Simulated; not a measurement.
# C3H7FS2Si: molecular dynamics, part 2 of 2

The plan is to follow the molecule's vibrations and see whether its bonds hold. The start is relaxed first. Runs: 40 steps of 2.5 fs at constant energy (fourth-order Milne integrator), with velocities drawn for 1000 K; 68 steps of 0.5 fs under a Langevin thermostat at 200 K. SMILES of the start: C=C([SiH2]S)SCF.

RKS PBE0-D4/STO-3G. The steps go on from the part before.

## 8. Snapshots as a file

Extended XYZ, with forces in eV/Å:

```xyz
14
time_fs=5.0 T=128 dE=0.1090
C    -1.107   -2.109   -0.088    0.891   -0.176    0.383
C    -0.601   -0.863    0.071    0.053   -0.796    0.064
Si    1.252   -0.666    0.379   -0.433    0.616   -0.856
S     2.228    0.275   -1.270   -0.035   -0.494    0.512
S    -1.765    0.487    0.029   -0.241    0.002   -0.235
C    -0.683    1.945    0.097    0.795   -0.120    1.485
F    -0.012    2.272   -1.096   -0.221    0.117   -0.235
H    -0.492   -3.041    0.001   -0.364    1.052   -0.166
H    -2.168   -2.308   -0.241   -0.230    0.114   -0.091
H     1.469    0.020    1.625   -0.017    0.193    0.209
H     1.721   -1.985    0.529    0.476   -0.886    0.109
H     1.279    1.245   -1.300   -0.202    0.358   -0.097
H     0.102    1.800    0.908   -0.542    0.067   -0.627
H    -1.319    2.791    0.457    0.069   -0.046   -0.455
14
time_fs=9.5 T=116 dE=0.1959
C    -1.099   -2.125   -0.090   -1.479    2.335    0.121
C    -0.608   -0.862    0.068    0.219   -1.306    0.139
Si    1.247   -0.651    0.389    0.058   -0.819   -1.003
S     2.239    0.269   -1.285   -0.599   -0.254    0.831
S    -1.770    0.481    0.033   -0.328    0.105   -0.374
C    -0.684    1.941    0.101   -0.443    0.162    0.328
F    -0.011    2.292   -1.090   -0.315   -0.031   -0.008
H    -0.546   -3.029    0.019    1.063   -0.811    0.011
H    -2.188   -2.298   -0.252    0.703    0.191    0.033
H     1.503    0.010    1.643   -0.086    0.235    0.168
H     1.673   -2.035    0.532    0.204    0.348   -0.007
H     1.271    1.240   -1.302    0.145    0.112   -0.172
H     0.053    1.789    0.888    0.886   -0.248    0.560
H    -1.311    2.779    0.492   -0.027   -0.020   -0.626
14
time_fs=14.5 T=123 dE=0.2333
C    -1.116   -2.111   -0.104    0.074    0.416    0.551
C    -0.602   -0.868    0.068    0.121   -0.488    0.172
Si    1.251   -0.636    0.390    0.425   -1.601   -0.361
S     2.251    0.264   -1.289   -0.953    0.108    0.818
S    -1.776    0.476    0.032   -0.411   -0.052   -0.458
C    -0.703    1.927    0.111    0.390    0.598   -0.259
F    -0.015    2.319   -1.086   -0.523   -0.497    0.546
H    -0.561   -3.058    0.035    0.081    0.673   -0.263
H    -2.195   -2.252   -0.252    0.115    0.016   -0.114
H     1.543    0.016    1.673   -0.286   -0.038   -0.433
H     1.656   -2.064    0.531    0.062    1.169   -0.081
H     1.274    1.249   -1.318    0.381   -0.138   -0.138
H     0.045    1.752    0.892    0.650   -0.057    0.360
H    -1.310    2.785    0.480   -0.126   -0.110   -0.339
14
time_fs=19.5 T=111 dE=0.2451
C    -1.138   -2.086   -0.107    1.288   -1.131    0.668
C    -0.590   -0.882    0.077   -0.013    1.172    0.198
Si    1.259   -0.630    0.383    0.176   -0.822   -0.353
S     2.255    0.261   -1.292   -0.658    0.021    0.551
S    -1.779    0.467    0.029   -0.111    0.014   -0.406
C    -0.713    1.921    0.120    1.704    0.575    0.019
F    -0.018    2.337   -1.082   -0.601   -0.856    0.864
H    -0.577   -3.045    0.024   -0.356    0.939   -0.346
H    -2.198   -2.189   -0.257   -0.837   -0.213   -0.247
H     1.578    0.023    1.656   -0.355   -0.028   -0.362
H     1.660   -2.018    0.516    0.343    0.256   -0.001
H     1.303    1.255   -1.367    0.112   -0.024    0.031
H     0.070    1.729    0.921   -0.476    0.331   -0.647
H    -1.306    2.802    0.449   -0.215   -0.233    0.032
14
time_fs=24.5 T=118 dE=0.2672
C    -1.141   -2.077   -0.103   -0.871    1.291    0.215
C    -0.586   -0.876    0.093   -0.019    0.851    0.060
Si    1.270   -0.631    0.373   -0.607    0.026   -0.895
S     2.257    0.261   -1.288    0.099   -0.432    0.180
S    -1.784    0.455    0.030    0.407    0.638   -0.263
C    -0.692    1.925    0.125    0.018    0.372   -0.858
F    -0.031    2.339   -1.075   -0.134   -0.829    0.304
H    -0.627   -2.995    0.000    0.891   -1.368   -0.050
H    -2.224   -2.127   -0.272    0.133   -0.336   -0.067
H     1.601    0.029    1.599   -0.200    0.352    0.438
H     1.676   -1.970    0.518    0.664   -0.912    0.055
H     1.335    1.242   -1.428   -0.437    0.389    0.157
H     0.071    1.726    0.898    0.198    0.251    0.252
H    -1.309    2.808    0.403   -0.142   -0.293    0.472
14
time_fs=29.0 T=134 dE=0.2543
C    -1.151   -2.056   -0.095   -0.564   -0.477    0.084
C    -0.581   -0.860    0.112   -0.318    0.296   -0.189
Si    1.273   -0.639    0.357   -0.604   -0.218   -0.626
S     2.255    0.261   -1.286    0.432   -0.447   -0.199
S    -1.789    0.452    0.029    0.727    1.131   -0.116
C    -0.682    1.939    0.120   -0.435   -0.743   -0.451
F    -0.047    2.334   -1.067    0.290   -0.446   -0.614
H    -0.627   -3.019   -0.035    0.047    0.244   -0.092
H    -2.250   -2.114   -0.287    0.890   -0.174    0.141
H     1.605    0.045    1.561   -0.133    0.389    0.637
H     1.711   -1.981    0.520    0.470   -0.527   -0.028
H     1.353    1.248   -1.467   -0.553    0.364    0.270
H     0.097    1.722    0.874    0.011    0.345    0.410
H    -1.325    2.787    0.389   -0.261    0.263    0.773
14
time_fs=34.0 T=125 dE=0.2478
C    -1.162   -2.055   -0.079    0.687   -0.936   -0.022
C    -0.598   -0.846    0.126   -0.097   -0.824   -0.455
Si    1.270   -0.653    0.333   -0.235   -0.935    0.238
S     2.256    0.264   -1.288   -0.132    0.319   -0.556
S    -1.791    0.460    0.028    0.517    1.170   -0.077
C    -0.681    1.946    0.099   -0.578   -0.996    1.391
F    -0.062    2.323   -1.068    0.554    0.112   -1.614
H    -0.630   -3.041   -0.085   -0.181    1.133    0.124
H    -2.235   -2.151   -0.290    0.054    0.049    0.108
H     1.585    0.068    1.545   -0.167    0.044    0.212
H     1.774   -2.027    0.506   -0.134    0.723   -0.166
H     1.330    1.267   -1.494    0.111   -0.394    0.450
H     0.123    1.738    0.857   -0.532    0.339    0.028
H    -1.352    2.766    0.426    0.133    0.197    0.339
```

On run 2: Against a set 200 K the second half averages 119 K with a spread of 13 K; 18 meV/atom has gone into potential energy, and a thermostat that acts over some 50 fs has not made it up in 34 fs. The bonds all hold.

## 9. Outcome

What follows sums up all 2 parts.

| quantity | value |
| --- | --- |
| relaxation of the start | 16 moves, 0.882 eV lower |
| run 1: length | 40 steps of 2.5 fs |
| run 1: temperature, first and last step | 1000 and 3811952 K |
| run 1: temperature, second half | mean 2679424 K, from 877123 to 3819867 K |
| run 1: potential energy, second half | +5352 meV/atom from this run's first step |
| run 1: largest change of the total energy | 448410.54 meV/atom |
| run 1: bonds formed or broken | 13 |
| run 2: length | 68 steps of 0.5 fs |
| run 2: temperature, first and last step | 186 and 125 K |
| run 2: temperature, second half | mean 119 K, from 93 to 140 K |
| run 2: potential energy, second half | +18 meV/atom from this run's first step |
| run 2: bonds formed or broken | 0 |

What this shows: Mean temperatures of the second halves: none that means anything (unstable run), 119 K. Bonds changed in run 1 (an artefact of the unstable or too long step). Averages from a run of 34 fs with 14 atoms are rough. In so small a basis the energies are only a sketch.

Wall times with 14 atoms in the input: PBE0-D4/STO-3G relaxation, 68 s; PBE0-D4/STO-3G dynamics (2 runs), 3.8 to 12 min each. They ran on one thread of Arm Neoverse V1. Launch command: `dft run input.yaml --threads 1 --pin off --max-ram 2048MiB --backend cpu --events-out ev --progress --plain --runs-dir out`. Each time covers all that its run computed. The hosts were shared with other jobs. The program was a development build.
